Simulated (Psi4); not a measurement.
# C5H8OS (SMILES O=C1CCSCC1) at HF/6-31G(d) (spherical functions)

Aim: the vertical ionisation energy of C5H8OS at HF/6-31G* (spherical functions), from 2 runs. 

Program for the calculation: Psi4 1.11.

5 further runs of the same task are left out: 2 that didn't finish, 3 set aside as unsound or not needed. Runs told in other sessions of the task aren't counted.

### 1 The system as given

C5H8OS: 15 atoms, total charge 0, spin state singlet. As SMILES, `O=C1CCSCC1`. The coordinates come from a PBE0-D4/def2-TZVP relaxation. This is one conformer, not always the lowest.

Bond lengths: O1–C2 1.206 Å, C2–C3 1.511 Å, C3–C4 1.526 Å, C4–S5 1.801 Å, S5–C6 1.801 Å, C2–C7 1.511 Å, C6–C7 1.526 Å, C3–H8 1.096 Å, C3–H9 1.092 Å, C4–H10 1.091 Å, C4–H11 1.094 Å, C6–H12 1.091 Å, C6–H13 1.094 Å, C7–H14 1.096 Å, C7–H15 1.092 Å. Some angles: O1–C2–C3 121.6°, O1–C2–C7 121.6°, C3–C2–C7 116.7°, C2–C3–C4 112.8°, C3–C4–S5 112.7°, C4–S5–C6 97.2°, S5–C6–C7 112.7°, C2–C7–C6 112.8°, C2–C3–H8 108.0°, C2–C3–H9 107.7°.

### 2 The energy at HF/6-31G(d) (spherical functions)

File job.json:

```json
{
 "schema_name": "qcschema_input",
 "schema_version": 1,
 "molecule": {
  "schema_name": "qcschema_molecule",
  "schema_version": 2,
  "symbols": ["O", "C", "C", "C", "S", "C", "C", "H", "H", "H", "H", "H", "H", "H", "H"],
  "geometry": [-0.0710915, -3.29743981, -3.1518931, 0.00723765, -2.02833754, -1.26046622, -2.36189309, -1.32146658, 0.16733525, -2.59376249, 1.5179792, 0.60958785, 0.03592369, 2.79738048, 2.3494398, 2.49120705, 1.77358356, 0.22750413, 2.48032223, -1.07808875, -0.19649372, -2.31270352, -2.27936875, 2.00225932, -3.9771365, -2.03323193, -0.90241981, -4.27987062, 1.93927474, 1.72027438, -2.77385339, 2.52049781, -1.1895259, 4.27354004, 2.36920633, 1.07757853, 2.30025023, 2.77555414, -1.57079705, 2.80093316, -2.02232821, 1.6180213, 3.98089705, -1.6332336, -1.50036695],
  "molecular_charge": 0,
  "molecular_multiplicity": 1,
  "fix_symmetry": "c1",
  "fix_com": true,
  "fix_orientation": true
 },
 "driver": "energy",
 "model": {
  "method": "hf",
  "basis": "6-31G*"
 },
 "keywords": {
  "puream": true,
  "e_convergence": 1e-09,
  "d_convergence": 1e-08,
  "scf_type": "pk",
  "scf_properties": ["MULLIKEN_CHARGES", "DIPOLE", "MAYER_INDICES"]
 }
}
```

The run is started by

```sh
$ psi4 --qcschema job.json -n 1 --memory 2200MB
```

stdout:

```text
[...]
  Running in c1 symmetry.
[...]
  Nuclear repulsion =  373.607238618683539
[...]
  Multiplicity = 1
[...]
  Nalpha       = 31
  Nbeta        = 31
[...]
    Number of basis functions: 118
[...]
   @RHF iter   1:  -666.21894992514194   -5.02281e-01   4.31463e-03 ADIIS/DIIS
[...]
   @RHF iter  12:  -666.37338595956930   -1.44382e-11   7.80294e-09 DIIS
[...]
    Orbital Energies [Eh]
    ---------------------
    Doubly Occupied:
       1A    -91.936309     2A    -20.557526     3A    -11.333409
       4A    -11.269934     5A    -11.269915     6A    -11.242946
       7A    -11.242913     8A     -8.952835     9A     -6.634897
      10A     -6.633639    11A     -6.631507    12A     -1.395176
      13A     -1.135080    14A     -1.049307    15A     -0.999997
      16A     -0.878924    17A     -0.823667    18A     -0.736160
      19A     -0.661986    20A     -0.659528    21A     -0.629793
      22A     -0.603333    23A     -0.595082    24A     -0.570572
      25A     -0.563535    26A     -0.528794    27A     -0.490830
      28A     -0.483199    29A     -0.438769    30A     -0.406468
      31A     -0.349767
[...]
  @RHF Final Energy:  -666.37338595956930
   => Energetics <=
    Nuclear Repulsion Energy =            373.6072386186835388
    One-Electron Energy =               -1656.5496545720257018
    Two-Electron Energy =                 616.5690299937728014
    Total Energy =                       -666.3733859595693048
[...]
 Multipole Moments:
 ------------------------------------------------------------------------------------
     Multipole            Electronic (a.u.)      Nuclear  (a.u.)        Total (a.u.)
 ------------------------------------------------------------------------------------
 L = 1.  Multiply by 2.5417464519 to convert [e a0] to [Debye]
 Dipole X            :         -0.1402953            0.1567716            0.0164763
 Dipole Y            :        -12.8339902           13.1969591            0.3629689
 Dipole Z            :        -10.4535777           10.9157196            0.4621419
 Magnitude           :                                                    0.5878716
[...]
  Mulliken Charges: (a.u.)
   Center  Symbol    Alpha    Beta     Spin     Total
       1     O     4.26899  4.26899  0.00000 -0.53798
       2     C     2.72262  2.72262  0.00000  0.55476
       3     C     3.20777  3.20777  0.00000 -0.41554
       4     C     3.25476  3.25476  0.00000 -0.50953
       5     S     7.92790  7.92790  0.00000  0.14420
       6     C     3.25476  3.25476  0.00000 -0.50953
       7     C     3.20777  3.20777  0.00000 -0.41554
       8     H     0.39851  0.39851  0.00000  0.20297
       9     H     0.39146  0.39146  0.00000  0.21708
      10     H     0.39106  0.39106  0.00000  0.21788
      11     H     0.39667  0.39667  0.00000  0.20665
[...]
```

The result, in JSON:

```text
{
 "driver": "energy",
 "model": {
  "method": "hf",
  "basis": "6-31G*"
 },
 "success": true,
 "return_result": -666.3733859595693,
 "properties": {
  "calcinfo_nbasis": 118,
  "calcinfo_nmo": 118,
  "calcinfo_nalpha": 31,
  "calcinfo_nbeta": 31,
  "calcinfo_natom": 15,
  "nuclear_repulsion_energy": 373.60723861868354,
  "return_energy": -666.3733859595693,
  "scf_one_electron_energy": -1656.5496545720257,
  "scf_two_electron_energy": 616.5690299937728,
  "scf_dipole_moment": [0.01647626921361464, 0.36296889941341526, 0.46214186508042054],
  "scf_total_energy": -666.3733859595693,
  "scf_iterations": 12
 }
}
```

Wall time 8.1 s (1 thread of AMD EPYC 7B13 (Zen 3), shared host); peak memory 0.56 GiB.

### 3 The doublet cation, same level

File calc.py:

```python
import psi4

psi4.set_memory('2200 MB')
psi4.set_num_threads(1)
psi4.set_output_file('run.log', False)

molecule = psi4.geometry("""
1 2
O     -0.037620    -1.744930    -1.667910
C      0.003830    -1.073350    -0.667010
C     -1.249860    -0.699290     0.088550
C     -1.372560     0.803280     0.322580
S      0.019010     1.480310     1.243270
C      1.318290     0.938540     0.120390
C      1.312530    -0.570500    -0.103980
H     -1.223830    -1.206190     1.059550
H     -2.104610    -1.075940    -0.477540
H     -2.264810     1.026220     0.910330
H     -1.467860     1.333790    -0.629470
H      2.261460     1.253730     0.570230
H      1.217240     1.468760    -0.831230
H      1.482190    -1.070170     0.856220
H      2.106600    -0.864270    -0.793960
units angstrom
symmetry c1
""")

options = {'basis': '6-31G*', 'reference': 'uhf', 'puream': True, 'e_convergence': 1e-09, 'd_convergence': 1e-08, 'scf_type': 'pk', 'maxiter': 100}
psi4.set_options(options)

e_tot, wfn = psi4.energy('scf', return_wfn=True)
psi4.oeprop(wfn, 'WIBERG_LOWDIN_INDICES', 'QUADRUPOLE', 'MULLIKEN_CHARGES', title='SCF')
print('E =', round(e_tot, 9))
```

The run is started by

```sh
$ python calc.py
```

run.log (excerpt; [...] marks lines left out):

```text
[...]
  Running in c1 symmetry.
[...]
  Nuclear repulsion =  373.607238409784600
[...]
  Multiplicity = 2
[...]
  Nalpha       = 31
  Nbeta        = 30
[...]
    Number of basis functions: 118
[...]
   @UHF iter   1:  -665.88332636081191   -1.66657e-01   4.71399e-03 DIIS/ADIIS
[...]
   @UHF iter  23:  -666.08169475357295   -7.84439e-12   8.05928e-09 DIIS
[...]
   @S^2 Observed:                7.639519905E-01
[...]
  @UHF Final Energy:  -666.08169475357295
   => Energetics <=
    Nuclear Repulsion Energy =            373.6072384097845998
    One-Electron Energy =               -1643.0050147815741184
    Two-Electron Energy =                 603.3160816182164581
    Total Energy =                       -666.0816947535729469
  UHF NO Occupations:
  HONO-2 :   29  A 1.9990315
  HONO-1 :   30  A 1.9952014
  HONO-0 :   31  A 1.0000000
  LUNO+0 :   32  A 0.0047986
  LUNO+1 :   33  A 0.0009685
[...]
 Multipole Moments:
 ------------------------------------------------------------------------------------
     Multipole            Electronic (a.u.)      Nuclear  (a.u.)        Total (a.u.)
 ------------------------------------------------------------------------------------
 L = 1.  Multiply by 2.5417464519 to convert [e a0] to [Debye]
 Dipole X            :          0.0234254           -0.0040343            0.0193912
 Dipole Y            :          1.8983021           -0.0062044            1.8920977
 Dipole Z            :          1.5817894           -0.0579655            1.5238239
 Magnitude           :                                                    2.4294956
 L = 2.  Multiply by 1.3450342976 to convert [e a0^2] to [Debye ang]
 Quadrupole XX       :       -268.4743897          242.4713523          -26.0030374
 Quadrupole XY       :        -11.2208915           11.3410685            0.1201770
[...]
  Mulliken Charges: (a.u.)
   Center  Symbol    Alpha    Beta     Spin     Total
[...]
```

On the terminal:

```text
E = -666.081694754
```

It took 10 s on 1 thread of AMD EPYC 7B13 (Zen 3), shared host; peak memory 0.56 GiB.

### 4 Results

Level: HF/6-31G* (spherical functions).

| quantity | value |
| --- | --- |
| singlet C5H8OS: total energy | -666.37339 Eh |
| singlet C5H8OS: dipole moment | 1.49 D |
| singlet C5H8OS: HOMO energy | -9.52 eV |
| singlet C5H8OS: LUMO energy | 4.01 eV |
| singlet C5H8OS: HOMO–LUMO gap | 13.53 eV |
| doublet cation: total energy | -666.08169 Eh |
| doublet cation: HOMO energy (highest over α and β) | -15.60 eV |
| doublet cation: LUMO energy (lowest over α and β) | -6.44 eV |
| doublet cation: ⟨S²⟩ | 0.764 |
| vertical ionisation energy (to the doublet cation) | 7.937 eV |

In words: The vertical ionisation energy comes to 7.94 eV (766 kJ/mol). −ε(HOMO) before ionisation, 9.52 eV, is 1.58 eV above this ionisation energy.
